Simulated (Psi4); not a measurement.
# GaNH4 (SMILES [H][Ga]([H])[NH2]): SCAN/cc-pVDZ (sweep point 7)

Aim: the vertical electron affinity of GaNH4 at SCAN/cc-pVDZ (sweep point 7), from 2 runs. Input form: a Python script.

The results are computed with Psi4 1.11.

4 further runs of the same task are left out: 4 set aside as unsound or not needed.

### 1 The system as given

The species is GaNH4 (6 atoms), meant as a singlet with charge 0. SMILES: `[H][Ga]([H])[NH2]`. The shape comes from GFN2-xTB, which is rough for such elements, and wasn't checked as a minimum.

Bond lengths: Ga1–N4 1.802 Å, Ga1–H2 1.547 Å, Ga1–H3 1.547 Å, N4–H5 1.013 Å, N4–H6 1.014 Å. Angles: Ga1–N4–H5 125.6°, Ga1–N4–H6 126.0°, H2–Ga1–N4 119.2°, H3–Ga1–N4 119.0°, H5–N4–H6 108.4°, H2–Ga1–H3 121.8°.

### 2 The energy at SCAN/cc-pVDZ (sweep point 7)

The input, run.py:

```python
import psi4

psi4.set_memory('1600 MB')
psi4.set_num_threads(1)
psi4.set_output_file('output.dat', False)

m = psi4.geometry("""
0 1
Ga     0.80133836     1.38603852     0.01445640
H      3.57165796     1.42502357     0.94762206
H     -0.55057171     3.81395865    -0.89601364
N     -0.90366703    -1.56053583    -0.00236216
H     -2.71311759    -1.79733741    -0.58218682
H     -0.20564000    -3.26714750     0.51848416
units au
symmetry c1
""")

psi4.set_options({
    'basis': 'cc-pVDZ',
    'puream': True,
    'scf_type': 'pk',
    'dft_radial_points': 150,
    'dft_spherical_points': 974,
})

energy_value, wavefunction = psi4.energy('scan', molecule=m, return_wfn=True)
print(f'scan energy: {energy_value:.10f} Eh')
```

On the command line:

```sh
$ python run.py
```

output.dat:

```text
[...]
  Running in c1 symmetry.
[...]
  Nuclear repulsion =  108.906552836141557
[...]
  Multiplicity = 1
[...]
  Nalpha       = 21
  Nbeta        = 21
[...]
    Number of basis functions: 61
[...]
   @RKS iter   1: -1981.32199280428972   -2.88745e+00   1.85687e-02 DIIS/ADIIS
[...]
   @RKS iter   9: -1982.11381293199224   -1.10933e-08   1.33696e-07 DIIS
[...]
    Orbital Energies [Eh]
    ---------------------
    Doubly Occupied:
       1A   -372.027540     2A    -45.813294     3A    -40.524306
       4A    -40.520943     5A    -40.520534     6A    -14.156794
       7A     -5.463694     8A     -3.726393     9A     -3.717368
      10A     -3.716923    11A     -0.811094    12A     -0.758858
      13A     -0.756049    14A     -0.755129    15A     -0.754450
      16A     -0.739988    17A     -0.436245    18A     -0.432666
      19A     -0.318478    20A     -0.268851    21A     -0.229051
[...]
  @RKS Final Energy: -1982.11381293199224
   => Energetics <=
    Nuclear Repulsion Energy =            108.9065528361415573
    One-Electron Energy =               -2977.2511494094874251
    Two-Electron Energy =                 969.7878316472576898
    DFT Exchange-Correlation Energy =     -83.5570480059040648
    Empirical Dispersion Energy =           0.0000000000000000
    VV10 Nonlocal Energy =                  0.0000000000000000
    Total Energy =                      -1982.1138129319922427
[...]
 Multipole Moments:
 ------------------------------------------------------------------------------------
     Multipole            Electronic (a.u.)      Nuclear  (a.u.)        Total (a.u.)
 ------------------------------------------------------------------------------------
 L = 1.  Multiply by 2.5417464519 to convert [e a0] to [Debye]
 Dipole X            :          1.7121023           -1.9963096           -0.2842073
 Dipole Y            :          2.9523003           -3.4536159           -0.5013156
 Dipole Z            :          0.0233618           -0.0398680           -0.0165062
 Magnitude           :                                                    0.5765098
[...]
```

On the terminal:

```text
scan energy: -1982.1138129320 Eh
```

Wall time 68 s (1 thread of Intel Xeon Platinum 8259CL at 2.50GHz (Skylake/Cascade Lake), shared host); peak memory 1.4 GiB.

### 3 The doublet anion

The input, job.py:

```python
import psi4

psi4.set_memory('1600 MB')
psi4.set_num_threads(1)
psi4.core.set_output_file('gah4n.out', False)

m = psi4.geometry("""
-1 2
Ga     0.80133836     1.38603852     0.01445640
H      3.57165796     1.42502357     0.94762206
H     -0.55057171     3.81395865    -0.89601364
N     -0.90366703    -1.56053583    -0.00236216
H     -2.71311759    -1.79733741    -0.58218682
H     -0.20564000    -3.26714750     0.51848416
units bohr
symmetry c1
""")

psi4.set_options({
    'basis': 'cc-pVDZ',
    'reference': 'uks',
    'puream': True,
    'scf_type': 'pk',
    'dft_radial_points': 150,
    'dft_spherical_points': 974,
    'maxiter': 150,
})

e_tot = psi4.energy('scan', molecule=m)
print(f'total energy {e_tot:.8f} hartree = {e_tot * 27.211386:.5f} eV')
```

On the command line:

```sh
$ python job.py
```

gah4n.out:

```text
[...]
  Running in c1 symmetry.
[...]
  Nuclear repulsion =  108.906552836141557
[...]
  Multiplicity = 2
[...]
  Nalpha       = 22
  Nbeta        = 21
[...]
    Number of basis functions: 61
[...]
   @UKS iter   1: -1980.95900871974845   -2.52447e+00   2.03252e-02 DIIS/ADIIS
[...]
   @UKS iter  10: -1982.07259088879937   -5.75710e-09   5.84433e-07 DIIS
[...]
   @S^2 Observed:                7.551090153E-01
[...]
    Orbital Energies [Eh]
    ---------------------
    Alpha Occupied:
       1A   -371.785989     2A    -45.571263     3A    -40.281729
       4A    -40.279684     5A    -40.279003     6A    -13.934130
       7A     -5.220554     8A     -3.478579     9A     -3.476332
      10A     -3.476236    11A     -0.593608    12A     -0.515219
      13A     -0.514575    14A     -0.511457    15A     -0.510877
      16A     -0.505703    17A     -0.231541    18A     -0.213602
      19A     -0.101556    20A     -0.054179    21A     -0.020877
      22A      0.131994
    Alpha Virtual:
      23A      0.205300    24A      0.249822    25A      0.280324
[...]
  @UKS Final Energy: -1982.07259088879937
   => Energetics <=
    Nuclear Repulsion Energy =            108.9065528361415573
    One-Electron Energy =               -2987.0056741873072497
    Two-Electron Energy =                 979.7927224107888833
    DFT Exchange-Correlation Energy =     -83.7661919484226303
    Empirical Dispersion Energy =           0.0000000000000000
    VV10 Nonlocal Energy =                  0.0000000000000000
    Total Energy =                      -1982.0725908887993683
[...]
 Multipole Moments:
 ------------------------------------------------------------------------------------
     Multipole            Electronic (a.u.)      Nuclear  (a.u.)        Total (a.u.)
 ------------------------------------------------------------------------------------
 L = 1.  Multiply by 2.5417464519 to convert [e a0] to [Debye]
 Dipole X            :          1.4959895           -1.9963096           -0.5003201
 Dipole Y            :          2.5835619           -3.4536159           -0.8700540
 Dipole Z            :          0.0276906           -0.0398680           -0.0121774
 Magnitude           :                                                    1.0037243
[...]
```

Standard output:

```text
total energy -1982.07259089 hartree = -53934.94235 eV
```

Run time: 98 s. Hardware: 1 thread of Intel Xeon Platinum 8259CL at 2.50GHz (Skylake/Cascade Lake), shared host; peak memory 1.4 GiB.

### 4 Outcome

At SCAN/cc-pVDZ (sweep point 7):

| quantity | value |
| --- | --- |
| singlet GaNH4: total energy | -1982.11381 Eh |
| singlet GaNH4: dipole moment | 1.47 D |
| singlet GaNH4: HOMO energy | -6.23 eV |
| singlet GaNH4: LUMO energy | -1.08 eV |
| singlet GaNH4: HOMO–LUMO gap | 5.16 eV |
| doublet anion: total energy | -1982.07259 Eh |
| doublet anion: HOMO energy (highest over α and β) | 3.59 eV |
| doublet anion: LUMO energy (lowest over α and β) | 5.25 eV |
| doublet anion: ⟨S²⟩ | 0.755 |
| vertical electron affinity (to the doublet anion) | -1.122 eV |

**Reading.** The anion lies 1.12 eV (26 kcal/mol) above the neutral: the electron isn't bound at this level, and such a value depends on the basis. Without diffuse functions anions come out too high. The HOMO (doublet anion) lies at positive energy, 3.59 eV, as semi-local functionals often give for anions; only total energies tell whether the electron is bound.
